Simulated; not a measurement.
# H2W4O13 (WO3 with H2O): the cost of one run

Program: an electronic-structure code. Level of theory: DFT PBE+U+D3(BJ), scalar-relativistic, plane waves, PAW. These are calculated values, not measurements.

2 further runs of the same task are left out: 2 set aside as unsound or not needed.

## 1. Starting point

The structure is orthorhombic, space group Fdd2 (No. 43). The conventional cell has a = 10.196 Å, b = 10.279 Å, c = 10.447 Å, α = 90.00°, β = 90.00°, γ = 90.00°. H (site symmetry 1) has 1 O at 0.97 Å as nearest neighbours. Around W (site symmetry 1) lie 6 O at 1.81 to 2.08 Å. O (site symmetry 1) has 2 W at 1.81 to 2.08 Å as nearest neighbours. O (site symmetry 2) is surrounded by 2 W at 1.92 Å. O (site symmetry 2) is surrounded by 2 W at 1.91 Å. O (site symmetry 1) is surrounded by 2 W at 1.82 to 2.04 Å. O (site symmetry 2) is surrounded by 2 H at 0.97 Å.

Structure file:

```
CELL_PARAMETERS angstrom
0.00000 5.13966 5.22362
5.09776 0.00000 5.22362
5.09776 5.13966 0.00000
ATOMIC_POSITIONS crystal
H 0.91696 0.71099 0.16213
H 0.71099 0.91696 0.20991
H 0.04009 0.08787 0.53901
H 0.08787 0.04009 0.33304
W 0.53698 0.46955 0.24703
W 0.50355 0.00297 0.78045
W 0.46955 0.53698 0.74645
W 0.00297 0.50355 0.71302
O 0.81040 0.44996 0.67553
O 0.44996 0.81040 0.06411
O 0.81029 0.81029 0.68971
O 0.45035 0.45035 0.04965
O 0.82100 0.43888 0.04779
O 0.43888 0.82100 0.69233
O 0.18589 0.57447 0.80004
O 0.57447 0.18589 0.43960
O 0.20035 0.20035 0.79965
O 0.56029 0.56029 0.43971
O 0.20221 0.55767 0.42900
O 0.55767 0.20221 0.81112
O 0.87137 0.87137 0.12863
O 0.12137 0.12137 0.37863
```

It goes back to an entry of the Materials Project, which need not be the stable form.

It is the result of an earlier relaxation at this level (volume 12.44 Å³/atom; gap on the mesh: 2.25 eV).

Reference energy of this cell: -49525.9979 eV (22 atoms, 4×4×4 mesh, zero smearing).

## 2. Case: 1 of 2 H2O taken out

What is left holds 2 H, 4 W, 13 O; the cell stays neutral.

The cell holds 2 H, 4 W, 13 O: a = 7.328 Å, b = 7.299 Å, c = 7.239 Å, α = 60.54°, β = 60.13°, γ = 59.33°.

## 3. The cell as left, frozen

The input, input.yaml:

```yaml
crystal:
  lattice:
    - [0.0, 5.1396623394, 5.2236213737]
    - [5.0977615784, 0.0, 5.2236213737]
    - [5.0977615784, 5.1396623394, 0.0]
  atoms:
    - { symbol: H, position: [0.0400858723, 0.0878657857, 0.5390095854] }
    - { symbol: H, position: [0.0878657857, 0.0400858723, 0.3330387566] }
    - { symbol: W, position: [0.536976371, 0.4695475253, 0.2470259549] }
    - { symbol: W, position: [0.5035498512, 1.0029740451, 0.7804524747] }
    - { symbol: W, position: [0.4695475253, 0.536976371, 0.7464501488] }
    - { symbol: W, position: [1.0029740451, 0.5035498512, 0.713023629] }
    - { symbol: O, position: [0.8103978211, 0.4499599813, 0.6755331911] }
    - { symbol: O, position: [0.4499599813, 0.8103978211, 0.0641090066] }
    - { symbol: O, position: [0.810285071, 0.810285071, 0.689714929] }
    - { symbol: O, position: [0.4503455485, 0.4503455485, 0.0496544515] }
    - { symbol: O, position: [0.8209983448, 0.4388816879, 0.047785655] }
    - { symbol: O, position: [0.4388816879, 0.8209983448, 0.6923343123] }
    - { symbol: O, position: [0.1858909934, 0.5744668089, 0.8000400187] }
    - { symbol: O, position: [0.5744668089, 0.1858909934, 0.4396021789] }
    - { symbol: O, position: [0.2003455485, 0.2003455485, 0.7996544515] }
    - { symbol: O, position: [0.560285071, 0.560285071, 0.439714929] }
    - { symbol: O, position: [0.202214345, 0.5576656877, 0.4290016552] }
    - { symbol: O, position: [0.5576656877, 0.202214345, 0.8111183121] }
    - { symbol: O, position: [0.1213739912, 0.1213739912, 0.3786260088] }
basis:
  ecutwfc: 420
kpoints:
  mp_grid: { grid: [4, 4, 4] }
hamiltonian:
  xc: pbe
  dispersion: d3bj
  hubbard: { sites: [{ species: W, l: d, u_eff: 6.2 }] }
scf:
  occupations: { method: gaussian, width: 0.02 }
output:
  forces: true
  stress: true
  eigenvalues: true
```

On the command line:

```bash
$ dft run input.yaml --threads 4 --pin off --max-ram 9216MiB --backend cpu --events-out ev --progress --plain --runs-dir out
```

What time and memory should one allow on 4 threads of Arm Neoverse V1, shared host?

About 23 s, with a peak of 1.1 GiB.
